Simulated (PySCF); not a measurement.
# C3H7ClGe: the cost of one run

The runs use PySCF 2.14.0, with density-fitted response routines of our own; the level of theory stands in each step. All values are computed, except where a source is named. Atoms are numbered from 0 throughout.

### 1 The molecule as given

12 atoms, charge 0, multiplicity 1; geometry from: GFN2-xTB. The atoms were then displaced at random by about 0.01 Å, so the start is not that level's minimum.

Bonds of the start (Å): Cl0–Ge1 2.10, Ge1–C2 2.01, C2–C3 1.59, C3–C4 1.52, C4–Ge1 2.01, Ge1–H5 1.54, C2–H6 1.08, C2–H7 1.06, C3–H8 1.12, C3–H9 1.07, C4–H10 1.10, C4–H11 1.08.

### 2 Relaxing the molecule at PBE0-D3(BJ)/def2-SVP

What the job is given:

```
{"job": {"xc": "PBE0", "basis": "def2-SVP", "d3": "d3bj", "grid": 1, "shake": 0.01, "kind": "geom"}, "charge": 0, "multiplicity": 1}
Cl    -0.761920     2.144100    -2.175700
Ge    -0.626330     1.203590    -0.297850
C     -0.940360    -0.780120    -0.230650
C      0.446990    -0.924820     0.528770
C      1.143140     0.377420     0.180960
H     -1.335760     2.118440     0.719080
H     -0.853140    -1.214020    -1.219670
H     -1.760130    -1.206700     0.283950
H      0.225580    -0.971150     1.624170
H      0.969160    -1.820760     0.255890
H      1.751560     0.773870     1.006500
H      1.780890     0.271870    -0.684480
```

Launch:

```sh
$ OMP_NUM_THREADS=1 python probes_run.py task.json out
```

This one command runs all jobs of the session in turn.

**Question.** How long does this first job take on 1 thread of Arm Neoverse V1, shared host, and how much memory does it need?

About 68 s, with a peak of 0.51 GiB.
